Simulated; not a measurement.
# CdAgC4N4: what a guessed cell relaxes into, part 3 of 3

Where does this trial cell of CdAgC4N4 go when cell and atoms are let free?

DFT PBE, scalar-relativistic, plane waves, PAW. Earlier steps stand in the parts before.

## Step 5: Full relaxation

The end of the coarse run is made exact in the group found at a tolerance of 0.06 Å and reduced to its primitive cell.

File input.yaml:

```yaml
crystal:
  lattice:
    - [6.343408406, 0.0, 0.0]
    - [0.0, 6.343408406, 0.0]
    - [0.0, 0.0, 6.343408406]
  atoms:
    - { symbol: Cd, position: [0.5, 0.5, 0.5] }
    - { symbol: Ag, position: [0.0, 0.0, 0.0], spin: 0.36 }
    - { symbol: C, position: [0.1951980803, 0.1951980803, 0.1951980803] }
    - { symbol: C, position: [0.1951980803, 0.8048019197, 0.8048019197] }
    - { symbol: C, position: [0.8048019197, 0.1951980803, 0.8048019197] }
    - { symbol: C, position: [0.8048019197, 0.8048019197, 0.1951980803] }
    - { symbol: "N", position: [0.3013852252, 0.3013852252, 0.3013852252] }
    - { symbol: "N", position: [0.3013852252, 0.6986147748, 0.6986147748] }
    - { symbol: "N", position: [0.6986147748, 0.3013852252, 0.6986147748] }
    - { symbol: "N", position: [0.6986147748, 0.6986147748, 0.3013852252] }
basis:
  ecutwfc: 420
kpoints:
  mp_grid: { grid: [6, 6, 6] }
hamiltonian:
  xc: pbe
scf:
  occupations: { method: gaussian, width: 0.1 }
output:
  forces: true
  stress: true
  eigenvalues: true
  populations: true
magnetization:
  spin_polarized: true
relax:
  adjacent_minimum: "off"
  f_tol: 0.01
  max_steps: 80
  cell: { stress_tol: 0.05 }
```

Launch:

```sh
$ dft run input.yaml --threads 1 --pin off --max-ram 2560MiB --backend cpu --events-out ev --progress --plain --runs-dir out
```

What it wrote:

```text
Warning: RAYON_NUM_THREADS=1 ignored (pool sized by the plan → 1); use --threads N
Engine: dft, x86_64-unknown-linux-gnu
Pseudopotentials: kind: paw
Pseudopotential: Cd, paw, valence charge 20, recommended cutoff 420 eV (normal), Cd.paw
Pseudopotential: Ag, paw, valence charge 19, recommended cutoff 420 eV (normal), Ag.paw
Pseudopotential: C, paw, valence charge 4, recommended cutoff 420 eV (normal), C.paw
Pseudopotential: N, paw, valence charge 5, recommended cutoff 420 eV (normal), N.paw
Functional definition: PBE
  parameter kappa = 0.804
  parameter beta = 0.06672455060314922
  exchange = pbe_x(kappa = kappa, mu = beta*pi^2/3)
  correlation = pbe_c(beta = beta)
Crystal: 10 atoms, lattice volume = 255.251 Å³
Basis set: ecut = 420 eV, 4945 PW (Γ), exchange–correlation on 90×90×90 points (8 copies of the dense FFT grid, shifted against one another)
Bands: 48, of which v1, the nominal top of the filled ones, is band 38 counted from 1 (37 counted from 0)
Symmetry: 24 space group operations
Space group: P-43m (ITA 215), of the structure as read, at distance tolerance 6.3e-5 Å
Magnetic group: BNS 215.70 (UNI 1572), of the structure as read, at distance tolerance 6.3e-5 Å
k-points: 20 of 216 (time reversal used)
Non-local potential: Cd, projectors of the file, l = 0: 3, l = 1: 2, l = 2: 2, l = 3: 1
Non-local potential: Ag, projectors of the file, l = 0: 3, l = 1: 2, l = 2: 2, l = 3: 1
Non-local potential: C, projectors of the file, l = 0: 2, l = 1: 2, l = 2: 1
Non-local potential: N, projectors of the file, l = 0: 2, l = 1: 2, l = 2: 1
PAW form: soft (Blöchl's): semilocal exchange-correlation on the pseudo side does not see the compensation charge
PAW one-centre angular grid: Cd, 590 points (default); XC on 64 Gauss nodes
PAW one-centre angular grid: Ag, 590 points (default); XC on 64 Gauss nodes
PAW one-centre angular grid: C, 110 points (default); XC on 64 Gauss nodes
PAW one-centre angular grid: N, 110 points (default); XC on 64 Gauss nodes
Initial density: superposition of atomic densities (chi_scale 0.1, normalization cell, long waves kept (reshape's long-wave potential 0.04 eV rms))
Starting moments: Σ|m| = 0.36 μB on 1 of 10 sites
Initial wavefunctions: pseudopotential atomic-orbital guess
Functional: x = pbe(κ = 0.804, μ = 0.2195149727645171), c = pbe(β = 0.06672455060314922)
SCF iter   1: F=—  HF=-18382.506764 eV  |F-HF|=—  |Δ(HF+E_count)|=         —  Δρ=3.96e-2 (↑3.96e-2 ↓3.72e-2)  dr2=1.17e1  dr2_m=3.40e-2  M=0.857 μB ∫|m|=0.857 μB  β_m=1.00  ethr=3.10e-3  ⟨swp⟩=7.0  Hψ=8154  notcnv=0
preconditioner: auto → none  [metal: Δε(μ)=0.009 eV  Ē_g=12.027 eV  σ=0.100 eV  W_gap=0.05  n_scr=56 (ndim 8)  ℏωp=17.9 eV  f_vac=0.339  D(μ)=14.99/eV (n_scr^D=146)  sad-step TF]
SCF iter   2: F=—  HF=-18380.301680 eV  |F-HF|=—  |Δ(HF+E_count)|=    2.21e0  Δρ=2.63e-2 (↑2.63e-2 ↓2.45e-2)  dr2=5.39e0  dr2_m=5.59e-3  M=0.998 μB ∫|m|=0.999 μB  β_m=1.00  ethr=3.10e-3  ⟨swp⟩=2.0  Hψ=3642  notcnv=0  defer=40
SCF iter   3: F=—  HF=-18378.430220 eV  |F-HF|=—  |Δ(HF+E_count)|=    1.87e0  Δρ=7.07e-3 (↑7.07e-3 ↓6.52e-3)  dr2=4.49e-1  dr2_m=9.28e-4  M=0.999 μB ∫|m|=1.000 μB  β_m=0.30  ethr=3.10e-3  ⟨swp⟩=3.0  Hψ=4338  notcnv=0  defer=48
SCF iter   4: F=—  HF=-18378.366426 eV  |F-HF|=—  |Δ(HF+E_count)|=   6.38e-2  Δρ=4.66e-3 (↑4.46e-3 ↓4.66e-3)  dr2=1.45e-1  dr2_m=3.08e-3  M=0.999 μB ∫|m|=1.000 μB  β_m=0.30  ethr=5.99e-4  ⟨swp⟩=2.8  Hψ=3433  notcnv=0  defer=46
SCF iter   5: F=—  HF=-18378.353111 eV  |F-HF|=—  |Δ(HF+E_count)|=   1.33e-2  Δρ=1.25e-3 (↑1.25e-3 ↓1.18e-3)  dr2=1.06e-2  dr2_m=8.79e-4  M=0.999 μB ∫|m|=1.000 μB  β_m=1.00  ethr=1.93e-4  ⟨swp⟩=2.0  Hψ=3652  notcnv=0  defer=46
SCF iter   6: F=—  HF=-18378.354236 eV  |F-HF|=—  |Δ(HF+E_count)|=   1.13e-3  Δρ=4.83e-4 (↑4.46e-4 ↓4.83e-4)  dr2=1.58e-3  dr2_m=2.10e-5  M=0.999 μB ∫|m|=1.000 μB  β_m=0.30  ethr=1.41e-5  ⟨swp⟩=2.7  Hψ=3118  notcnv=0  defer=46
SCF iter   7: F=—  HF=-18378.354670 eV  |F-HF|=—  |Δ(HF+E_count)|=   4.34e-4  Δρ=2.19e-4 (↑1.76e-4 ↓2.19e-4)  dr2=2.99e-4  dr2_m=1.42e-5  M=0.999 μB ∫|m|=1.001 μB  β_m=0.30  ethr=2.10e-6  ⟨swp⟩=2.0  Hψ=3700  notcnv=0  defer=46
Mixer restart at iter 7: flushing history
spin-set hold released at iteration 7 (site moments contracting): the magnetisation degrees of freedom join the quasi-Newton model from the next iteration; the mixer history was flushed
SCF iter   8: F=—  HF=-18378.354769 eV  |F-HF|=—  |Δ(HF+E_count)|=   9.93e-5  Δρ=1.40e-4 (↑1.23e-4 ↓1.40e-4)  dr2=1.16e-4  dr2_m=6.89e-6  M=0.999 μB ∫|m|=1.001 μB  β_m=0.57  ethr=3.99e-7  ⟨swp⟩=1.0  Hψ=1874  notcnv=0  defer=46
SCF iter   9: F=—  HF=-18378.354928 eV  |F-HF|=—  |Δ(HF+E_count)|=   1.59e-4  Δρ=1.50e-4 (↑9.35e-5 ↓1.50e-4)  dr2=2.22e-4  dr2_m=3.94e-6  M=0.999 μB ∫|m|=1.001 μB  β_m=0.42  ethr=1.55e-7  ⟨swp⟩=2.0  Hψ=3394  notcnv=0  defer=46
SCF iter  10: F=—  HF=-18378.354889 eV  |F-HF|=—  |Δ(HF+E_count)|=   3.89e-5  Δρ=2.25e-5 (↑2.25e-5 ↓2.02e-5)  dr2=4.26e-6  dr2_m=3.12e-7  M=0.999 μB ∫|m|=1.001 μB  β_m=0.44  ethr=1.55e-7  ⟨swp⟩=2.0  Hψ=2666  notcnv=0  defer=46
SCF iter  11: F=—  HF=-18378.354802 eV  |F-HF|=—  |Δ(HF+E_count)|=   8.72e-5  Δρ=1.28e-5 (↑1.28e-5 ↓9.23e-6)  dr2=7.46e-7  dr2_m=9.97e-8  M=0.999 μB ∫|m|=1.001 μB  β_m=0.46  ethr=5.69e-9  ⟨swp⟩=2.0  Hψ=2884  notcnv=0  defer=46
SCF iter  12: F=—  HF=-18378.354802 eV  |F-HF|=—  |Δ(HF+E_count)|=   5.69e-8  Δρ=7.73e-6 (↑3.57e-6 ↓7.73e-6)  dr2=2.40e-7  dr2_m=4.23e-8  M=0.999 μB ∫|m|=1.001 μB  β_m=0.41  ethr=9.95e-10  ⟨swp⟩=2.0  Hψ=3061  notcnv=0  defer=46
SCF iter  13: F=—  HF=-18378.354802 eV  |F-HF|=—  |Δ(HF+E_count)|=   2.78e-8  Δρ=2.30e-6 (↑2.11e-6 ↓2.30e-6)  dr2=3.85e-9  dr2_m=1.01e-8  M=0.999 μB ∫|m|=1.001 μB  β_m=0.55  ethr=1.33e-10  ⟨swp⟩=12.2  Hψ=7448  notcnv=0
SCF iter  14: F=—  HF=-18378.354802 eV  |F-HF|=—  |Δ(HF+E_count)|=   4.74e-9  Δρ=7.05e-7 (↑6.85e-7 ↓7.05e-7)  dr2=6.61e-10  dr2_m=9.63e-10  M=0.999 μB ∫|m|=1.001 μB  β_m=0.62  ethr=5.13e-12  ⟨swp⟩=3.0  Hψ=4755  notcnv=0
SCF iter  15: F=-18378.354802 eV  HF=-18378.354802 eV  |F-HF|=5.09e-11  |Δ(HF+E_count)|=  7.09e-10  Δρ=1.83e-7 (↑1.83e-7 ↓1.69e-7)  dr2=1.37e-11  dr2_m=6.71e-11  M=0.999 μB ∫|m|=1.001 μB  ethr=1.00e-12  ⟨swp⟩=2.5  Hψ=3726  notcnv=0
SCF 1 converged in 15 iterations: F = -18378.354802 eV  dr2 = 1.37e-11
relax step   1: F+E_penalty+E_count = -18378.35480184 eV  Δ(F+E_penalty+E_count) = +0.000e0 eV  max|allowed force component| = 8.904e-3 eV/Å  Δτ_max = 0.0000 Å  P = +0.092 GPa  Ω = 255.251 Å³  (15 SCF iters, dr2 threshold 1.00e-7 eV, accepted)
[... 17 lines left out ...]
relax step   2: F+E_penalty+E_count = -18378.35426432 eV  Δ(F+E_penalty+E_count) = +5.375e-4 eV  max|allowed force component| = 5.059e-3 eV/Å  Δτ_max = 0.0007 Å  P = +0.025 GPa  Ω = 255.752 Å³  energy of the carried Pulay correction = -7.543e-4 eV  (8 SCF iters, dr2 threshold 2.10e-8 eV, accepted)
[... 11 lines left out ...]
relax step   3: F+E_penalty+E_count = -18378.35534362 eV  Δ(F+E_penalty+E_count) = -1.079e-3 eV  max|allowed force component| = 5.086e-3 eV/Å  Δτ_max = 0.0000 Å  P = +0.029 GPa  Ω = 255.752 Å³  stress off target by 2.94e-2 GPa  SCF on the basis re-selected at this cell (its energy is not comparable with the rows above)  (6 SCF iters)
basis re-selected at this cell: Δ(F+E_penalty+E_count) = -1.079e-3 eV, ΔP = +0.004 GPa vs the last step (what re-selecting the basis moved, of the pressure what is left beyond the Pulay correction that the steps carried, after the strain that the cell walked since its last selection, with what the two solves' SCF thresholds leave and, on support functions, any second-order correction that the steps lacked; it is no measure of the basis error at this ecutwfc). This SCF's stress stands 2.94e-2 GPa from its target on what of the cell is left free (relax.cell.stress_tol is 5.00e-2 GPa) and its largest allowed force component is 5.09e-3 eV/Å (relax.f_tol is 1.00e-2 eV/Å): within both
SCF converged after 6 iterations
Magnetization: 0.9995 μB (37.9997 up, 37.0003 down)
Absolute magnetization: 1.0005 μB (∫|ρ↑−ρ↓|, with the PAW one-centre terms)
Spin contamination: 0.0007 ħ² per cell (⟨S²⟩ above its minimum at these occupations)
Per-site moments (μB) at R_I (Å): [(0.00918702958181734, 0.9007299618636707), (0.3283440710137529, 0.8855506119627009), (0.029062896001981368, 0.4812901194588129), (0.029062896001981316, 0.4812901194588129), (0.029062896001981305, 0.4812901194588129), (0.029062896001981375, 0.4812901194588129), (0.015382509270907159, 0.4812901194588129), (0.015382509270907146, 0.4812901194588129), (0.015382509270907148, 0.4812901194588129), (0.015382509270907193, 0.4812901194588129)]
Free energy (F): -18378.355344 eV
Harris-Foulkes:  -18378.355344 eV  (|F-HF|=1.86e-9)
Internal energy: -18378.302328 eV  (E = F + TS)
E sigma→0 (E₀):  -18378.328836 eV
Entropy (-TS):   -0.053015 eV (-5.302 meV/atom)
Fermi energy:    -0.883222 eV
--- Per-component energies (eV) ---
  E_band       = -1455.970105
  E_kinetic    = 1875.863015
  E_local      = -12163.600625  (includes V_loc(G=0)·N_el)
  E_nonlocal   = 416.374204
  E_hartree    = 5220.706131
  E_xc         = -776.649229
  E_vxc        = -975.436697  (∫ρ·V_xc dr)
  E_paw        = -8889.268741  (= ΣΔE_a)
  E_vpaw       = -1050.583202  (= ΣTr[D̂ρ^β])
  E_aug_tail   = 0.000733  (compensation charges beyond the density's cutoff)
  E_ewald      = -4061.727816
  E_smearing   = -0.053015  (= −TS)
  E_closure    = -0.000000  (closes the sum)
  Σ components = -18378.355344   (vs F -18378.355344, Δ=0.00e0)
--- Forces (eV/Å), atoms counted from 1 ---
  atom   1  Cd    -0.00000000    -0.00000000    -0.00000000
  atom   2  Ag     0.00000000     0.00000000     0.00000000
  atom   3  C      0.00508640     0.00508640     0.00508640
  atom   4  C      0.00508640    -0.00508640    -0.00508640
  atom   5  C     -0.00508640     0.00508640    -0.00508640
  atom   6  C     -0.00508640    -0.00508640     0.00508640
  atom   7  N     -0.00130752    -0.00130752    -0.00130752
  atom   8  N     -0.00130752     0.00130752     0.00130752
  atom   9  N      0.00130752    -0.00130752     0.00130752
  atom  10  N      0.00130752     0.00130752    -0.00130752
  max |Σ_I F_I| component: 7.46e-17 eV/Å
--- Stress (GPa, compression-positive) ---
        0.029395       0.000000      -0.000000
        0.000000       0.029395      -0.000000
       -0.000000      -0.000000       0.029395
  P = ⅓ Tr σ = 0.0294 GPa (0.294 kbar)
--- Band table (eV; the first three rows and the last of 40) ---
  k-point 0 ↑: bands = ["-101.1728", "-91.8128", "-62.2594", "-62.2594", "-62.2594", "-55.2549", "-55.2549", "-55.2549", "-17.0407", "-16.9854", "-16.9854", "-16.9854", "-8.1338", "-8.1338", "-8.1338", "-7.3558", "-7.2016", "-7.2016", "-5.9596", "-5.9596", "-5.9596", "-5.1516", "-4.2785", "-4.2785", "-4.2785", "-4.2317", "-4.2317", "-2.9739", "-2.9739", "-2.9739", "-2.8429", "-2.8429", "-2.8429", "-2.7123", "-2.7123", "-1.3074", "-1.3074", "-1.3074", "4.3591", "4.3591", "4.3591", "4.7713", "5.1246", "5.1246", "5.7225", "5.7225", "5.7225", "6.3028"]
[... 3 lines left out ...]
--- Relaxed structure (2 steps of the walk, 2 accepted, 1 SCFs on fresh bases) ---
  F+E_penalty+E_count = -18378.35534362 eV   max|allowed force component| = 5.086e-3 eV/Å   (the final SCF, on the basis selected at the relaxed cell)
  cell:  # Å, volume = 255.7518 Å³
    - [6.347551758422825, -3.209883240645393e-35, 1.2839532962581572e-34]
    - [-3.209883240645393e-35, 6.347551758422825, 7.222237291452134e-35]
    - [1.2839532962581572e-34, 7.222237291452134e-35, 6.347551758422825]
  atoms:
    - { symbol: Cd, position: [0.49999999999999994, 0.49999999999999994, 0.49999999999999994] }
    - { symbol: Ag, position: [-7.63789456424061e-21, -9.080014516929492e-22, 9.080014516929417e-22] }
    - { symbol: C, position: [0.1952641685185442, 0.1952641685185442, 0.1952641685185442] }
    - { symbol: C, position: [0.1952641685185442, 0.8047358314814558, 0.8047358314814558] }
    - { symbol: C, position: [0.8047358314814558, 0.1952641685185442, 0.8047358314814558] }
    - { symbol: C, position: [0.8047358314814558, 0.8047358314814558, 0.1952641685185442] }
    - { symbol: N, position: [0.3013887803959219, 0.3013887803959219, 0.3013887803959219] }
    - { symbol: N, position: [0.3013887803959219, 0.6986112196040781, 0.6986112196040781] }
    - { symbol: N, position: [0.6986112196040781, 0.3013887803959219, 0.6986112196040781] }
    - { symbol: N, position: [0.6986112196040781, 0.6986112196040781, 0.3013887803959219] }
--- Löwdin populations: 10 sites ---
  site symbol       q [e]    m [muB]
     0     Cd     18.5011     0.0046
     1     Ag     17.9679     0.3357
     2      C      4.1150     0.1281
     3      C      4.1150     0.1281
     4      C      4.1150     0.1281
     5      C      4.1150     0.1281
     6      N      5.3488     0.0273
     7      N      5.3488     0.0273
     8      N      5.3488     0.0273
     9      N      5.3488     0.0273
  spilling = 0.009008 (of n_electrons = 75.000000)
```

Wall time 2.4 min (1 thread of Intel Xeon at 2.70GHz, shared host); peak memory 0.73 GiB.

Step by step:

```
step  E - E(step 1) (eV/cell)  largest force component (eV/Å)  pressure (GPa)  volume (Å³)
   1                   0.0000                          0.0089            0.09       255.25
   2                   0.0005                          0.0051            0.03       255.75
   3                  -0.0005                          0.0051            0.03       255.75
```

Step 1 is the start. Step 3 repeats the geometry before it on a plane-wave basis chosen anew for that cell, so its energy need not be comparable with the rows above.

|  | before | after | change |
| --- | --- | --- | --- |
| a (Å) | 6.343 | 6.348 | +0.1 % |
| b (Å) | 6.343 | 6.348 | +0.1 % |
| c (Å) | 6.343 | 6.348 | +0.1 % |
| volume (Å³/atom) | 25.53 | 25.58 | +0.2 % |
| shortest distance (Å) | 1.167 | 1.167 | 0.0 % |
| space group (0.01 Å) | P-43m | P-43m | same |

Forces and stress were held to the start's 24 operations: a distortion of lower symmetry was not tested.

Per atom:

| atom | moment in the atom's sphere (μB) | Löwdin electrons |
| --- | --- | --- |
| Cd1 | 0.01 | 18.50 |
| Ag2 | 0.33 | 17.97 |
| C3 | 0.03 | 4.12 |
| C4 | 0.03 | 4.12 |
| C5 | 0.03 | 4.12 |
| C6 | 0.03 | 4.12 |
| N7 | 0.02 | 5.35 |
| N8 | 0.02 | 5.35 |
| N9 | 0.02 | 5.35 |
| N10 | 0.02 | 5.35 |

The Löwdin counts miss 0.68 of the 75 electrons, which the atomic orbitals do not span, so they are no charges.

## Step 6: Outcome

This closing draws on all 3 parts. Changes of volume or cell count from the first structure of part 1.

| quantity | value |
| --- | --- |
| symmetry at the end (tolerance 0.05 Å) | space group P-43m (No. 215) |
| conventional cell | a = 6.348 Å, b = 6.348 Å, c = 6.348 Å, α = 90.00°, β = 90.00°, γ = 90.00° |
| volume | 25.58 Å³/atom |
| energy over the elements (uncorrected; H, N, O, F and Cl as molecules) | +0.65 eV/atom |
| gap on the mesh | none (metal) |
| total moment | 1.00 μB/cell |

**Reading.** The space group P-43m (No. 215) is kept, and the volume per atom grows by 12.2 % from the first guess. With a positive formation energy it can't be a ground state. No finished test with a distortion of lower symmetry is shown, so the end may be a saddle point. Other magnetic orders were not searched.
